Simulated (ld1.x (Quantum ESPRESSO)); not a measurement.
**How the scale of all radii shapes an ultrasoft potential for V**

Aim: generate and test one potential in full, then change the scale of all radii and see what happens to hardness, ghosts and transferability.

Method: ld1.x (Quantum ESPRESSO) 7.5, Wu–Cohen, scalar-relativistic.

1 further run of the same task is left out (it didn't finish).

### 1 Settings

Typed settings, in words:

```json
{
  "element": "vanadium (V, Z = 23)",
  "type": "ultrasoft",
  "frozen core": "[Ne] 3s2",
  "valence charge": "11",
  "reference configuration": "3p6 3d3 4s1.5 4p0.5",
  "partial waves": "4s (bound): rcut 2.25, rcutus 2.65 bohr; 4s channel at 1.25 Ry: rcut 2.25, rcutus 2.65 bohr; 3p (bound): rcut 1.60, rcutus 2.10 bohr; 4p (bound): rcut 1.60, rcutus 2.10 bohr; 3d (bound): rcut 1.80, rcutus 2.35 bohr; 3d channel at 0.4 Ry: rcut 1.80, rcutus 2.35 bohr",
  "local potential": "all-electron potential smoothed inside 2.35 bohr (lloc = -2)",
  "core correction": "a·sin(br)/r model core inside 1.90 bohr",
  "augmentation charge": "PSQ, radius 1.85 bohr"
}
```

The nodes and maxima of the atom's own shells, from an earlier all-electron run, set the scale for the radii.

All-electron outer shells of the reference configuration (Wu–Cohen, scalar-relativistic, ld1.x):

```
shell  level (eV)  outermost node (bohr)  outermost maximum (bohr)
   2p     -503.87                      –                      0.21
   3s      -70.78                   0.38                      0.82
   3p      -44.70                   0.35                      0.84
   3d       -5.87                      –                      0.90
   4s       -5.16                   1.17                      2.72
   4p       -1.77                   1.30                      3.59
```

### 2 The first potential

File V.in:

```
 &input
   title='V', zed=23., rel=1, dft='WC', iswitch=3,
   config='[Ar] 3d3 4s1.5 4p0.5',
   nld=3, rlderiv=2.90, eminld=-5.0, emaxld=5.0, deld=0.02
 /
 &inputp
   pseudotype=3, tm=.true., lloc=-2, rcloc=2.35,
   nlcc=.true., rcore=1.90,
   which_augfun='PSQ', rmatch_augfun=1.85,
   file_pseudopw='V.UPF', file_wfcaegen='ae.wfc', file_wfcncgen='nc.wfc', file_beta='beta', file_chi='chi', file_wfcusgen='us.wfc'
 /
6
4S  1  0   1.50   0.00  2.25  2.65  0.0
4S  1  0   0.00   1.25  2.25  2.65  0.0
3P  2  1   6.00   0.00  1.60  2.10  0.0
4P  3  1   0.50   0.00  1.60  2.10  0.0
3D  3  2   3.00   0.00  1.80  2.35  0.0
3D  3  2   0.00   0.40  1.80  2.35  0.0
 &test
   configts(1)='3p6 3d3 4s1.5 4p0.5'
 /
```

The run is started by

```console
$ ld1.x < V.in > V.out
```

What the program wrote to V.out (without the banner and most projector matrices):

```text
     Program LD1 v.7.5
     --------------------------- All-electron run ----------------------------

     V
     scalar relativistic calculation

     atomic number is 23.00
     dft =WC   lsd =0 sic =0 latt =0  beta=0.20 tr2=1.0E-14
     Exchange-correlation= WC
                           (   1   4  11   4   0   0   0)
     mesh =1181 r(mesh) = 100.93793 a.u. xmin = -7.00 dx = 0.01250
     1 Ry =  13.60569312 eV, c = 137.03599908

     n l     nl                  e(Ry)          e(Ha)          e(eV)
     1 0     1S 1( 2.00)      -394.2085      -197.1042     -5363.4794
     2 0     2S 1( 2.00)       -44.3157       -22.1578      -602.9458
     2 1     2P 1( 6.00)       -37.0337       -18.5169      -503.8692
     3 0     3S 1( 2.00)        -5.2026        -2.6013       -70.7855
     3 1     3P 1( 6.00)        -3.2855        -1.6427       -44.7009
     3 2     3D 1( 3.00)        -0.4317        -0.2159        -5.8741
     4 0     4S 1( 1.50)        -0.3794        -0.1897        -5.1613
     4 1     4P 1( 0.50)        -0.1298        -0.0649        -1.7662

     final scf error:  6.8E-15 reached in  26 iterations

     Etot =   -1897.143172 Ry,    -948.571586 Ha,  -25811.947810 eV

     Ekin =    1914.704807 Ry,     957.352403 Ha,   26050.886025 eV
     Encl =   -4515.420501 Ry,   -2257.710251 Ha,  -61435.425664 eV
     Eh   =     792.993093 Ry,     396.496546 Ha,   10789.220665 eV
     Exc  =     -89.420570 Ry,     -44.710285 Ha,   -1216.628836 eV

     normalization and overlap integrals

     s(1S/1S) =  1.000000  <r> =   0.0665  <r2> =    0.0059  r(max) =   0.0435
     s(2S/2S) =  1.000000  <r> =   0.3085  <r2> =    0.1125  r(max) =   0.2565
     s(2P/2P) =  1.000000  <r> =   0.2742  <r2> =    0.0926  r(max) =   0.2074
     s(3S/3S) =  1.000000  <r> =   0.9490  <r2> =    1.0396  r(max) =   0.8204
     s(3P/3P) =  1.000000  <r> =   1.0167  <r2> =    1.2194  r(max) =   0.8411
     s(3D/3D) =  1.000000  <r> =   1.4327  <r2> =    2.7707  r(max) =   0.8954
     s(4S/4S) =  1.000000  <r> =   3.2914  <r2> =   12.4962  r(max) =   2.7237
     s(4P/4P) =  1.000000  <r> =   4.5405  <r2> =   24.4468  r(max) =   3.5859

     ------------------------ End of All-electron run ------------------------

     --------------------- Generating US pseudopotential ---------------------

      Generating local potential from pseudized AE potential:
      Matching radius rcloc =   2.3500
      Enforcing V''(0)=0 (lloc=-2)

      Local pseudo, rcloc= 2.374 Estimated cut-off energy=     5.70 Ry

      Computing core charge for nlcc:

       r > 1.92 : true rho core
       r < 1.92 : rho core = a sin(br)/r    a=   0.19  b=   1.46

      Integrated core pseudo-charge :   0.29
      Wfc-us  4S rcutus= 2.623  Estimated cut-off energy=     6.36 Ry
      Wfc-us  4S rcutus= 2.623  Estimated cut-off energy=     9.62 Ry
      Wfc-us  3P rcutus= 2.095  Estimated cut-off energy=    19.88 Ry
      Wfc-us  4P rcutus= 2.095  Estimated cut-off energy=    37.77 Ry
      Wfc-us  3D rcutus= 2.374  Estimated cut-off energy=    20.79 Ry
      Wfc-us  3D rcutus= 2.374  Estimated cut-off energy=    37.41 Ry

     Q pseudized with Bessel functions
     Expected ecutrho=     124.9907 due to l1=  2   l2=  2

     ------------------- End of pseudopotential generation -------------------

     [... the all-electron block is printed once more ...]


     Computing logarithmic derivative in   2.91764
     Computing logarithmic derivative in   2.91764
     Computing the partial wave expansion
     R is outside the sphere for l=    0 j= 0.00
     R is outside the sphere for l=    0 j= 0.00
     R is outside the sphere for l=    1 j= 0.00
     R is outside the sphere for l=    1 j= 0.00
     R is outside the sphere for l=    2 j= 0.00
     R is outside the sphere for l=    2 j= 0.00

     ---------------------- Testing the pseudopotential ----------------------

     V
     scalar relativistic calculation

     atomic number is 23.00   valence charge is 11.00
     dft =WC   lsd =0 sic =0 latt =0  beta=0.20 tr2=1.0E-14
     mesh =1181 r(mesh) = 100.93793 xmin = -7.00 dx = 0.01250

     n l     nl             e AE (Ry)        e PS (Ry)    De AE-PS (Ry)
     2 1     3P   1( 6.00)       -3.28546       -3.28545       -0.00000
     3 2     3D   1( 3.00)       -0.43174       -0.43174       -0.00000
     1 0     4S   1( 1.50)       -0.37935       -0.37935       -0.00000
     3 1     4P   1( 0.50)       -0.12981       -0.12981       -0.00000

     eps = 2.5E-17  iter =  6

     Etot =   -1897.143172 Ry,    -948.571586 Ha,  -25811.947810 eV
     Etotps =   -96.938564 Ry,     -48.469282 Ha,   -1318.916358 eV

     Ekin =      14.507162 Ry,       7.253581 Ha,     197.379992 eV
     Encl =    -163.614821 Ry,     -81.807410 Ha,   -2226.093039 eV
     Ehrt =      78.833673 Ry,      39.416836 Ha,    1072.586762 eV
     Ecxc =     -12.888596 Ry,      -6.444298 Ha,    -175.358288 eV
     (Ecc =      -0.114819 Ry,      -0.057410 Ha,      -1.562193 eV)
     Epseu=     -13.775982 Ry,      -6.887991 Ha,    -187.431785 eV

     ---------------------- End of pseudopotential test ----------------------
```

Run time: 3.6 s. Hardware: 1 thread, shared host. (Generation and the later configuration tests together.)

Partial waves on a coarse radial grid (AE all-electron, PS pseudo):

| r (bohr) | 4s AE | 4s PS | 3d AE | 3d PS |
| --- | --- | --- | --- | --- |
| 0.132 | 0.0982 | 0.0296 | 0.0748 | 0.0013 |
| 0.265 | 0.1335 | 0.0598 | 0.2849 | 0.0099 |
| 0.398 | -0.0413 | 0.0908 | 0.5016 | 0.0320 |
| 0.530 | -0.1974 | 0.1227 | 0.6628 | 0.0707 |
| 0.663 | -0.2670 | 0.1562 | 0.7628 | 0.1269 |
| 0.795 | -0.2545 | 0.1909 | 0.8088 | 0.1967 |
| 0.928 | -0.1867 | 0.2272 | 0.8159 | 0.2754 |
| 1.060 | -0.0900 | 0.2645 | 0.7976 | 0.3543 |
| 1.193 | 0.0181 | 0.3030 | 0.7641 | 0.4269 |
| 1.325 | 0.1244 | 0.3416 | 0.7225 | 0.4848 |
| 1.458 | 0.2234 | 0.3804 | 0.6768 | 0.5244 |
| 1.590 | 0.3104 | 0.4181 | 0.6304 | 0.5427 |
| 1.723 | 0.3852 | 0.4545 | 0.5843 | 0.5411 |
| 1.855 | 0.4467 | 0.4883 | 0.5405 | 0.5232 |
| 1.988 | 0.4967 | 0.5193 | 0.4987 | 0.4940 |
| 2.120 | 0.5355 | 0.5462 | 0.4600 | 0.4594 |
| 2.252 | 0.5645 | 0.5686 | 0.4242 | 0.4242 |
| 2.385 | 0.5852 | 0.5862 | 0.3908 | 0.3908 |
| 2.518 | 0.5982 | 0.5983 | 0.3599 | 0.3599 |
| 2.650 | 0.6046 | 0.6046 | 0.3317 | 0.3317 |
| 2.782 | 0.6054 | 0.6054 | 0.3056 | 0.3056 |
| 2.915 | 0.6014 | 0.6014 | 0.2814 | 0.2814 |
| 3.048 | 0.5934 | 0.5934 | 0.2590 | 0.2590 |
| 3.180 | 0.5820 | 0.5820 | 0.2385 | 0.2385 |
| 3.312 | 0.5679 | 0.5679 | 0.2196 | 0.2196 |
| 3.445 | 0.5515 | 0.5515 | 0.2020 | 0.2020 |

### 3 Transferability test

File V.test.in:

```
 &input
   title='V', zed=23., rel=1, dft='WC', iswitch=2,
   config='[Ar] 3d3 4s1.5 4p0.5'
 /
 &test
   file_pseudo='V.UPF', nconf=8,
   configts(1)='3p6 3d3 4s1.5 4p0.5',
   configts(2)='3p6 3d3 4s2 4p0',
   configts(3)='3p6 3d3 4s1 4p0',
   configts(4)='3p6 3d3 4s0 4p0',
   configts(5)='3p6 3d3 4s1.5 4p0',
   configts(6)='3p6 3d4 4s1 4p0',
   configts(7)='3p6 3d3.5 4s1.5 4p0',
   configts(8)='3p6 3d4 4s0 4p0'
 /
```

The run is started by

```console
$ ld1.x < V.test.in > V.test.out
```

V.test.out, the pseudopotential blocks:

```text
     ---------------------- Testing the pseudopotential ----------------------

     V
     scalar relativistic calculation

     atomic number is 23.00   valence charge is 11.00
     dft =WC   lsd =0 sic =0 latt =0  beta=0.20 tr2=1.0E-14
     mesh =1181 r(mesh) = 100.93793 xmin = -7.00 dx = 0.01250

     n l     nl             e AE (Ry)        e PS (Ry)    De AE-PS (Ry)
     2 1     3P   1( 6.00)       -3.28546       -3.28545       -0.00000
     3 2     3D   1( 3.00)       -0.43174       -0.43174       -0.00000
     1 0     4S   1( 1.50)       -0.37935       -0.37935       -0.00000
     3 1     4P   1( 0.50)       -0.12981       -0.12981       -0.00000

     eps = 2.3E-17  iter =  6

     Etot =   -1897.143172 Ry,    -948.571586 Ha,  -25811.947810 eV
     Etotps =   -96.938564 Ry,     -48.469282 Ha,   -1318.916358 eV

     Ekin =      14.507162 Ry,       7.253581 Ha,     197.379992 eV
     Encl =    -163.614821 Ry,     -81.807410 Ha,   -2226.093039 eV
     Ehrt =      78.833673 Ry,      39.416836 Ha,    1072.586762 eV
     Ecxc =     -12.888596 Ry,      -6.444298 Ha,    -175.358288 eV
     (Ecc =      -0.114819 Ry,      -0.057410 Ha,      -1.562193 eV)
     Epseu=     -13.775982 Ry,      -6.887991 Ha,    -187.431785 eV

     ---------------------- End of pseudopotential test ----------------------

     ---------------------- Testing the pseudopotential ----------------------

     V
     [...]
     n l     nl             e AE (Ry)        e PS (Ry)    De AE-PS (Ry)
     2 1     3P   1( 6.00)       -3.23184       -3.22718       -0.00465
     3 2     3D   1( 3.00)       -0.38157       -0.38002       -0.00155
     1 0     4S   1( 2.00)       -0.34739       -0.34782        0.00043
     3 1     4P   1( 0.00)       -0.10390       -0.10582        0.00191

     eps = 1.8E-15  iter = 12

     Etot =   -1897.266422 Ry,    -948.633211 Ha,  -25813.624713 eV
     Etotps =   -97.061432 Ry,     -48.530716 Ha,   -1320.588056 eV
     dEtot_ae =      -0.123250 Ry
     dEtot_ps =      -0.122868 Ry,   Delta E=      -0.000383 Ry

     [...]
     ---------------------- End of pseudopotential test ----------------------

     ---------------------- Testing the pseudopotential ----------------------

     V
     [...]
     n l     nl             e AE (Ry)        e PS (Ry)    De AE-PS (Ry)
     2 1     3P   1( 6.00)       -3.79269       -3.78728       -0.00541  !
     3 2     3D   1( 3.00)       -0.93149       -0.93032       -0.00117
     1 0     4S   1( 1.00)       -0.80070       -0.80149        0.00079
     3 1     4P   1( 0.00)       -0.49835       -0.50391        0.00556  !

     eps = 9.5E-15  iter =  9

     Etot =   -1896.696142 Ry,    -948.348071 Ha,  -25805.865652 eV
     Etotps =   -96.490530 Ry,     -48.245265 Ha,   -1312.820547 eV
     dEtot_ae =       0.447030 Ry
     dEtot_ps =       0.448034 Ry,   Delta E=      -0.001003 Ry

     [...]
     ---------------------- End of pseudopotential test ----------------------

     ---------------------- Testing the pseudopotential ----------------------

     V
     [...]
     n l     nl             e AE (Ry)        e PS (Ry)    De AE-PS (Ry)
     2 1     3P   1( 6.00)       -4.44604       -4.43958       -0.00646  !
     3 2     3D   1( 3.00)       -1.56428       -1.56340       -0.00088
     1 0     4S   1( 0.00)       -1.29042       -1.29199        0.00157
     3 1     4P   1( 0.00)       -0.93735       -0.95017        0.01281  !

     eps = 5.2E-15  iter =  8

     Etot =   -1895.655955 Ry,    -947.827978 Ha,  -25791.713195 eV
     Etotps =   -95.449033 Ry,     -47.724517 Ha,   -1298.650254 eV
     dEtot_ae =       1.487217 Ry
     dEtot_ps =       1.489531 Ry,   Delta E=      -0.002314 Ry

     [...]
     ---------------------- End of pseudopotential test ----------------------

     ---------------------- Testing the pseudopotential ----------------------

     V
     [...]
     n l     nl             e AE (Ry)        e PS (Ry)    De AE-PS (Ry)
     2 1     3P   1( 6.00)       -3.49942       -3.49443       -0.00499
     3 2     3D   1( 3.00)       -0.64476       -0.64340       -0.00136
     1 0     4S   1( 1.50)       -0.56846       -0.56901        0.00055
     3 1     4P   1( 0.00)       -0.29385       -0.29728        0.00342

     eps = 8.8E-15  iter = 13

     Etot =   -1897.038095 Ry,    -948.519047 Ha,  -25810.518163 eV
     Etotps =   -96.832841 Ry,     -48.416421 Ha,   -1317.477923 eV
     dEtot_ae =       0.105077 Ry
     dEtot_ps =       0.105723 Ry,   Delta E=      -0.000646 Ry

     [...]
     ---------------------- End of pseudopotential test ----------------------
```

3 tests gave no usable energy difference (3p6 3d4 4s1 4p0; 3p6 3d3.5 4s1.5 4p0; 3p6 3d4 4s0 4p0); the test run stopped with "negative rho".

The tests as a table, with energies relative to 3p6 3d3 4s1.5 4p0.5.

| valence configuration | charge | ΔE all-electron (eV) | error AE − PS (meV) |
| --- | --- | --- | --- |
| 3p6 3d3 4s2 4p0 | 0 | -1.677 | -5.2 |
| 3p6 3d3 4s1 4p0 | +1 | 6.082 | -14 |
| 3p6 3d3 4s0 4p0 | +2 | 20.235 | -31 |
| 3p6 3d3 4s1.5 4p0 | +0.5 | 1.430 | -8.8 |

[end of part 1 of 2]
